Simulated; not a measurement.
Task: a geometry optimisation of CH6BNSi, SMILES NB1C[SiH2]1, with the Python package of the program (0.2.0). Give the script and its output. Level of theory: PBE0, def2-SVP basis, multiplicity 1, D3BJ dispersion.

The script reads `ch6bnsi.xyz`:
```text
10

N    -1.60730    0.28350   -1.12000
B    -0.44140   -0.07780   -0.32000
C     0.52080   -1.16510    0.22390
Si    1.22640    0.39400    0.87250
H    -1.32590    1.01460   -1.85820
H    -2.29620    0.85190   -0.48280
H     0.11580   -1.83400    0.99430
H     1.22450   -1.60870   -0.55620
H     0.59170    0.91070    2.17630
H     2.07480    1.17980    0.07330
```

`opt.py`:
```python
"""Relax the CH6BNSi molecule."""

import logging
import sys
import warnings

import dft as az
import numpy as np
import pandas as pd

logging.basicConfig(stream=sys.stdout, format="%(levelname)s:%(name)s:%(message)s")
logger = logging.getLogger("calc")
logger.setLevel(logging.INFO)

BASIS = "def2-SVP"
XC = "pbe0"
VDW = "d3bj"


def main() -> None:
    warnings.simplefilter("ignore", az.DeckWarning)

    mol = az.Crystal.molecule_from_extxyz("ch6bnsi.xyz")

    model = (
        mol.calculation()
        .basis(gaussian=BASIS)
        .functional(XC, dispersion=VDW)
    )
    symbols = [site.symbol for site in mol.cartesian_sites]
    start = np.array([site.position_ang for site in mol.cartesian_sites], dtype=float)
    def progress(event):
        if event["event"] == "relax_step":
            row = event["data"]
            logger.info(f"step {row['step']:3d}  E = {row['lagrangian_ev']:.6f} eV  largest force component {row['allowed_force_max_ev_ang']:.4f} eV/A")


    data = model.relax(force_tolerance=0.01, max_steps=100).session().plan().execute(on_event=progress).report
    end = np.array(data["positions_ang"])

    for key in ("converged", "free_energy_ev", "reference_energy_ev", "n_frozen", "n_occupied", "n_virtual"):
        logger.info(f"{key:22s} {data[key]}")

    logger.info("final positions (A) and the move of each atom")
    for symbol, xyz, old in zip(symbols, end, start):
        logger.info(f"{symbol:2s} {xyz[0]:10.5f} {xyz[1]:10.5f} {xyz[2]:10.5f}   {np.linalg.norm(xyz - old):7.4f}")

    charges = data["charge_distribution"]
    table = pd.DataFrame({"atom": symbols, "mulliken": charges["mulliken_charges_e"], "lowdin": charges["lowdin_charges_e"]})
    print(table.round(3).to_string())
    print("dipole (e A):", np.round(charges["dipole_moment_e_ang"], 4) + 0.0)
    with open("ch6bnsi_opt.xyz", "w") as handle:
        handle.write(f"{len(symbols)}\nrelaxed CH6BNSi\n")
        handle.writelines(f"{s:2s} {x:11.6f} {y:11.6f} {z:11.6f}\n" for s, (x, y, z) in zip(symbols, end))


if __name__ == "__main__":
    main()
```

```console
$ python opt.py
INFO:calc:step   1  E = -11164.140346 eV  largest force component 2.1143 eV/A
INFO:calc:step   2  E = -11164.843292 eV  largest force component 1.1376 eV/A
INFO:calc:step   3  E = -11165.071975 eV  largest force component 1.2325 eV/A
INFO:calc:step   4  E = -11165.224402 eV  largest force component 0.7172 eV/A
INFO:calc:step   5  E = -11165.417220 eV  largest force component 1.4332 eV/A
INFO:calc:step   6  E = -11165.643011 eV  largest force component 1.7735 eV/A
INFO:calc:step   7  E = -11165.960791 eV  largest force component 2.2762 eV/A
INFO:calc:step   8  E = -11166.103974 eV  largest force component 1.3875 eV/A
INFO:calc:step   9  E = -11166.239104 eV  largest force component 1.6487 eV/A
INFO:calc:step  10  E = -11166.321082 eV  largest force component 0.6904 eV/A
INFO:calc:step  11  E = -11166.361163 eV  largest force component 0.4490 eV/A
INFO:calc:step  12  E = -11166.371328 eV  largest force component 0.1859 eV/A
INFO:calc:step  13  E = -11166.374119 eV  largest force component 0.0725 eV/A
INFO:calc:step  14  E = -11166.371650 eV  largest force component 0.1917 eV/A
INFO:calc:step  15  E = -11166.376199 eV  largest force component 0.0356 eV/A
INFO:calc:step  16  E = -11166.375542 eV  largest force component 0.1290 eV/A
INFO:calc:step  17  E = -11166.378194 eV  largest force component 0.0262 eV/A
INFO:calc:step  18  E = -11166.374033 eV  largest force component 0.1737 eV/A
INFO:calc:step  19  E = -11166.378973 eV  largest force component 0.0176 eV/A
INFO:calc:step  20  E = -11166.379461 eV  largest force component 0.0146 eV/A
INFO:calc:step  21  E = -11166.379861 eV  largest force component 0.0220 eV/A
INFO:calc:step  22  E = -11166.380013 eV  largest force component 0.0262 eV/A
INFO:calc:step  23  E = -11166.380112 eV  largest force component 0.0215 eV/A
INFO:calc:step  24  E = -11166.380181 eV  largest force component 0.0129 eV/A
INFO:calc:step  25  E = -11166.380226 eV  largest force component 0.0060 eV/A
INFO:calc:step  26  E = -11166.380244 eV  largest force component 0.0034 eV/A
INFO:calc:converged              True
INFO:calc:free_energy_ev         -11166.380271888576
INFO:calc:reference_energy_ev    -11166.21891210496
INFO:calc:n_frozen               0
INFO:calc:n_occupied             [19, 19]
INFO:calc:n_virtual              [71, 71]
INFO:calc:final positions (A) and the move of each atom
INFO:calc:N    -1.52709    0.45071   -1.05724    0.1958
INFO:calc:B    -0.41249    0.18281   -0.29250    0.2636
INFO:calc:C     0.37032   -1.04140    0.28494    0.2041
INFO:calc:Si    1.16856    0.63524    0.76299    0.2712
INFO:calc:H    -1.82064    1.38979   -1.29389    0.8390
INFO:calc:H    -2.12401   -0.27841   -1.43260    1.4864
INFO:calc:H    -0.09809   -1.63335    1.08473    0.3069
INFO:calc:H     0.92109   -1.68449   -0.41700    0.3423
INFO:calc:H     1.10552    1.00427    2.20626    0.5231
INFO:calc:H     2.50004    0.92373    0.15741    0.5035
  atom  mulliken  lowdin
0    N    -0.049   0.346
1    B    -0.094  -0.541
2    C    -0.326  -0.127
3   Si     0.116   0.271
4    H     0.151   0.030
5    H     0.139   0.031
6    H     0.087   0.050
7    H     0.088   0.051
8    H    -0.056  -0.056
9    H    -0.056  -0.056
dipole (e A): [-0.4457 -0.0189 -0.302 ]
```

`ch6bnsi_opt.xyz`, as written:
```text
10
relaxed CH6BNSi
N    -1.527093    0.450712   -1.057238
B    -0.412490    0.182806   -0.292498
C     0.370317   -1.041401    0.284944
Si    1.168555    0.635245    0.762985
H    -1.820640    1.389794   -1.293893
H    -2.124010   -0.278409   -1.432595
H    -0.098090   -1.633353    1.084725
H     0.921091   -1.684495   -0.416995
H     1.105521    1.004267    2.206255
H     2.500038    0.923734    0.157410
```

Reading the output:
- Total energies depend on the basis set; only differences at equal settings carry meaning.
- The end point is the stationary point reached from this start; no frequency run checks that it is a minimum, and the basis set is modest.
- The Löwdin charges here are taken after orthogonalising the functions within each atom; they differ from plain Löwdin charges, and their signs can be unphysical.
- Total less reference energy is the dispersion correction.
- Hardware and time: 87 s on 1 thread of Arm Neoverse V2, with other jobs on the host, peak memory 0.29 GiB.
